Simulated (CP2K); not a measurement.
**BLYP-D3(BJ)/DZVP-MOLOPT-SR-GTH (core potential) run of CH4F2Si (SMILES C[SiH](F)F)**

Aim: the vertical singlet–triplet gap of CH4F2Si at BLYP-D3(BJ)/DZVP-MOLOPT-SR-GTH (core potential), from 2 runs. 

Program for the calculation: CP2K 2026.2.

1 further run of the same task is left out (set aside as unsound or not needed).

### Step 1. The structure to begin with

CH4F2Si: 8 atoms, total charge 0, spin state singlet. SMILES: `C[SiH](F)F`. Geometry: relaxed at PBE0-D4/def2-TZVP.

Bond lengths: C1–Si2 1.840 Å, Si2–F3 1.591 Å, Si2–F4 1.591 Å, C1–H5 1.092 Å, C1–H6 1.093 Å, C1–H7 1.093 Å, Si2–H8 1.477 Å. Some angles: C1–Si2–F3 109.8°, C1–Si2–F4 109.8°, F3–Si2–F4 106.8°, C1–Si2–H8 114.8°, F3–Si2–H8 107.6°, F4–Si2–H8 107.6°, Si2–C1–H5 110.7°, Si2–C1–H6 110.6°, Si2–C1–H7 110.6°, H5–C1–H6 108.3°.

### Step 2. The energy at BLYP-D3(BJ)/DZVP-MOLOPT-SR-GTH (core potential)

qs.inp reads:

```
&GLOBAL
    PROJECT qs
    RUN_TYPE ENERGY
    PRINT_LEVEL MEDIUM
&END

&FORCE_EVAL
    METHOD QUICKSTEP
    &DFT
        BASIS_SET_FILE_NAME BASIS_MOLOPT
        POTENTIAL_FILE_NAME GTH_POTENTIALS
        &QS
            METHOD GPW
            EPS_DEFAULT 1.0E-10
        &END
        &MGRID
            CUTOFF 400
            REL_CUTOFF 50
            NGRIDS 4
        &END
        &POISSON
            PERIODIC NONE
            POISSON_SOLVER MULTIPOLE
        &END
        &SCF
            SCF_GUESS ATOMIC
            EPS_SCF 1.0E-06
            MAX_SCF 40
            &OT
                MINIMIZER DIIS
                PRECONDITIONER FULL_SINGLE_INVERSE
            &END
            &OUTER_SCF
                EPS_SCF 1.0E-06
                MAX_SCF 5
            &END
        &END
        &XC
            &XC_FUNCTIONAL BLYP
            &END
            &VDW_POTENTIAL
                POTENTIAL_TYPE PAIR_POTENTIAL
                &PAIR_POTENTIAL
                    TYPE DFTD3(BJ)
                    PARAMETER_FILE_NAME dftd3.dat
                    REFERENCE_FUNCTIONAL BLYP
                    R_CUTOFF 15
                &END
            &END
        &END
        &PRINT
            &MOMENTS
                PERIODIC F
                REFERENCE COM
                MAX_MOMENT 1
            &END
            &MO_CUBES
                NLUMO 1
                NHOMO -1
                WRITE_CUBE F
            &END
            &HIRSHFELD OFF
            &END
        &END
    &END
    &SUBSYS
        &CELL
            ABC 10.4 10.4 9.6
            PERIODIC NONE
        &END
        &COORD
            SCALED T
            C    0.44164904   0.59405288   0.46494792
            Si   0.51053365   0.43473558   0.50195833
            F    0.66312981   0.44405288   0.50676042
            F    0.47546635   0.33774519   0.37960417
            H    0.47758173   0.63129327   0.36591667
            H    0.46707212   0.66225481   0.54703125
            H    0.33687019   0.58854327   0.45904167
            H    0.46751442   0.37603365   0.63408333
        &END
        &KIND C
            BASIS_SET DZVP-MOLOPT-SR-GTH-q4
            POTENTIAL GTH-BLYP-q4
        &END
        &KIND Si
            BASIS_SET DZVP-MOLOPT-SR-GTH-q4
            POTENTIAL GTH-BLYP-q4
        &END
        &KIND F
            BASIS_SET DZVP-MOLOPT-SR-GTH-q7
            POTENTIAL GTH-BLYP-q7
        &END
        &KIND H
            BASIS_SET DZVP-MOLOPT-SR-GTH-q1
            POTENTIAL GTH-BLYP-q1
        &END
    &END
&END
```

Launch:

```console
$ OMP_NUM_THREADS=1 cp2k.psmp qs.inp > qs.out
```

Log:

```text
CP2K| version string:                                       CP2K version 2026.2
[...]
 GLOBAL| Method name                                                        CP2K
[...]
 GLOBAL| Run type                                                         ENERGY
[...]
 DFT| Spin restricted Kohn-Sham (RKS) calculation                            RKS
 DFT| Multiplicity                                                             1
[...]
 DFT| Charge                                                                   0
[...]
 FUNCTIONAL| BECKE88:
 FUNCTIONAL| LYP:
[...]
 QS| Method:                                                                 GPW
[...]
 QS| Density cutoff [a.u.]:                                                200.0
[...]
 QS| Relative density cutoff [a.u.]:                                        25.0
[...]
                             - Atoms:                                          8
[...]
                             - Spherical basis functions:                     72
[...]
 Number of electrons:                                                         26
[...]
     1 OT DIIS     0.80E-01    0.9     0.18126381       -58.1373681398 -5.81E+01
[...]
    31 OT DIIS     0.80E-01    1.0     0.00000089       -60.5673939731 -2.15E-10
  *** SCF run converged in    31 steps ***
[...]
  Overlap energy of the core charge distribution:               0.00000088100573
  Self energy of the core charge distribution:               -158.53104704926605
  Core Hamiltonian energy:                                     45.05200075753211
  Hartree energy:                                              66.69497463320552
  Exchange-correlation energy:                                -13.77349345475634
  Dispersion energy:                                           -0.00982974086964
  Total energy:                                               -60.56739397314867
[...]
                     Mulliken Population Analysis
 #  Atom  Element  Kind  Atomic population                           Net charge
       1     C        1          4.355174                             -0.355174
       2     Si       2          3.245244                              0.754756
       3     F        3          7.328003                             -0.328003
       4     F        3          7.330777                             -0.330777
       5     H        4          0.921242                              0.078758
       6     H        4          0.924926                              0.075074
       7     H        4          0.925175                              0.074825
       8     H        4          0.969458                              0.030542
 # Total charge                             26.000000                 -0.000000
[...]
  Dipole moment [Debye]
    X= -0.1318070E+01 Y=  0.1533678E+01 Z=  0.7319767E+00  Total=      2.1506436
[...]
 HOMO - LUMO gap [eV] :    8.239395
 ENERGY| Total FORCE_EVAL ( QS ) energy [hartree]            -60.567393973148668
[...]
```

Run time: 32 s. Hardware: 1 thread of Arm Neoverse V1, shared host; peak memory 0.81 GiB.

### Step 3. The triplet

molecule.xyz reads:

```xyz
8

C     -0.387100     0.881700    -0.174700
Si     0.329300    -0.775200     0.180600
F      1.916300    -0.678300     0.226700
F     -0.035400    -1.783900    -0.994000
H     -0.013400     1.269000    -1.125400
H     -0.122700     1.591000     0.613300
H     -1.476800     0.824400    -0.231400
H     -0.118100    -1.385700     1.449000
```

run.inp reads:

```
&FORCE_EVAL
  METHOD QUICKSTEP
  &DFT
    BASIS_SET_FILE_NAME BASIS_MOLOPT
    POTENTIAL_FILE_NAME GTH_POTENTIALS
    CHARGE 0
    MULTIPLICITY 3
    UKS T
    &QS
      METHOD GPW
      EPS_DEFAULT 1.0E-10
    &END QS
    &MGRID
      CUTOFF 400
      REL_CUTOFF 50
      NGRIDS 4
    &END MGRID
    &POISSON
      PERIODIC NONE
      POISSON_SOLVER MULTIPOLE
    &END POISSON
    &SCF
      SCF_GUESS ATOMIC
      EPS_SCF 1.0E-05
      MAX_SCF 40
      &OT ON
        MINIMIZER DIIS
        PRECONDITIONER FULL_ALL
      &END OT
      &OUTER_SCF
        EPS_SCF 1.0E-05
        MAX_SCF 2
      &END OUTER_SCF
    &END SCF
    &XC
      &XC_FUNCTIONAL BLYP
      &END XC_FUNCTIONAL
      &VDW_POTENTIAL
        POTENTIAL_TYPE PAIR_POTENTIAL
        &PAIR_POTENTIAL
          TYPE DFTD3(BJ)
          PARAMETER_FILE_NAME dftd3.dat
          REFERENCE_FUNCTIONAL BLYP
          R_CUTOFF 15
        &END PAIR_POTENTIAL
      &END VDW_POTENTIAL
    &END XC
    &PRINT
      &MOMENTS
        PERIODIC F
        REFERENCE COM
        MAX_MOMENT 1
      &END MOMENTS
      &MO_CUBES
        NLUMO 2
        NHOMO -1
        WRITE_CUBE F
      &END MO_CUBES
      &HIRSHFELD OFF
      &END HIRSHFELD
    &END PRINT
  &END DFT
  &SUBSYS
    &CELL
      ABC [angstrom] 10.4 10.4 9.6
      PERIODIC NONE
    &END CELL
    &TOPOLOGY
      COORD_FILE_NAME molecule.xyz
      COORD_FILE_FORMAT XYZ
      &CENTER_COORDINATES
      &END CENTER_COORDINATES
    &END TOPOLOGY
    &KIND C
      BASIS_SET DZVP-MOLOPT-SR-GTH-q4
      POTENTIAL GTH-BLYP-q4
    &END KIND
    &KIND Si
      BASIS_SET DZVP-MOLOPT-SR-GTH-q4
      POTENTIAL GTH-BLYP-q4
    &END KIND
    &KIND F
      BASIS_SET DZVP-MOLOPT-SR-GTH-q7
      POTENTIAL GTH-BLYP-q7
    &END KIND
    &KIND H
      BASIS_SET DZVP-MOLOPT-SR-GTH-q1
      POTENTIAL GTH-BLYP-q1
    &END KIND
  &END SUBSYS
&END FORCE_EVAL
&GLOBAL
  PROJECT run
  RUN_TYPE ENERGY
  PRINT_LEVEL MEDIUM
&END GLOBAL
```

Launch:

```console
$ OMP_NUM_THREADS=1 cp2k.psmp -i run.inp -o run.out
```

Log, shortened:

```text
CP2K| version string:                                       CP2K version 2026.2
[...]
 GLOBAL| Method name                                                        CP2K
[...]
 GLOBAL| Run type                                                         ENERGY
[...]
 DFT| Spin unrestricted (spin-polarized) Kohn-Sham calculation               UKS
 DFT| Multiplicity                                                             3
[...]
 DFT| Charge                                                                   0
[...]
 FUNCTIONAL| BECKE88:
 FUNCTIONAL| LYP:
[...]
 QS| Method:                                                                 GPW
[...]
 QS| Density cutoff [a.u.]:                                                200.0
[...]
 QS| Relative density cutoff [a.u.]:                                        25.0
[...]
                             - Atoms:                                          8
[...]
                             - Spherical basis functions:                     72
[...]
 Number of electrons:                                                         14
[...]
     1 OT DIIS     0.15E+00    1.9     0.10258226       -58.0214832111 -5.80E+01
[...]
     7 OT DIIS     0.15E+00    2.0     0.00000708       -60.2753086323 -6.83E-08
  *** SCF run converged in     7 steps ***
[...]
  Overlap energy of the core charge distribution:               0.00000088100635
  Self energy of the core charge distribution:               -158.53104704926605
  Core Hamiltonian energy:                                     45.06053238251512
  Hartree energy:                                              66.88643208641665
  Exchange-correlation energy:                                -13.68139719207885
  Dispersion energy:                                           -0.00982974086502
  Total energy:                                               -60.27530863227182
[...]
                     Mulliken Population Analysis
 #  Atom  Element  Kind  Atomic population (alpha,beta) Net charge  Spin moment
       1     C        1         2.282481     1.956077    -0.238558     0.326404
       2     Si       2         2.439358     1.298599     0.262043     1.140758
       3     F        3         3.623590     3.571415    -0.195005     0.052176
[...]
  Dipole moment [Debye]
    X= -0.1236923E+01 Y=  0.2211768E+01 Z= -0.4293978E-01  Total=      2.5345096
[...]
 HOMO - LUMO gap [eV] :    1.513207
 ENERGY| Total FORCE_EVAL ( QS ) energy [hartree]            -60.275308632271816
[...]
```

Wall time 98 s (1 thread of Arm Neoverse V1, shared host); peak memory 1 GiB.

### Step 4. What came out

Level: BLYP-D3(BJ)/DZVP-MOLOPT-SR-GTH (core potential).

| quantity | value |
| --- | --- |
| singlet: total energy | -60.56739 Eh |
| singlet: dipole moment | 2.15 D |
| singlet: HOMO energy | -7.84 eV |
| singlet: LUMO energy | 0.40 eV |
| singlet: HOMO–LUMO gap | 8.24 eV |
| singlet: dispersion energy | -25.81 kJ/mol |
| triplet: total energy | -60.27531 Eh |
| triplet: dipole moment | 2.53 D |
| triplet: HOMO energy (highest over α and β) | -0.29 eV |
| triplet: dispersion energy | -25.81 kJ/mol |
| triplet: ⟨S²⟩ | 2.003 |
| vertical energy of the triplet above the singlet | 7.948 eV |

At this shape the triplet lies 7.95 eV (767 kJ/mol) above the singlet.
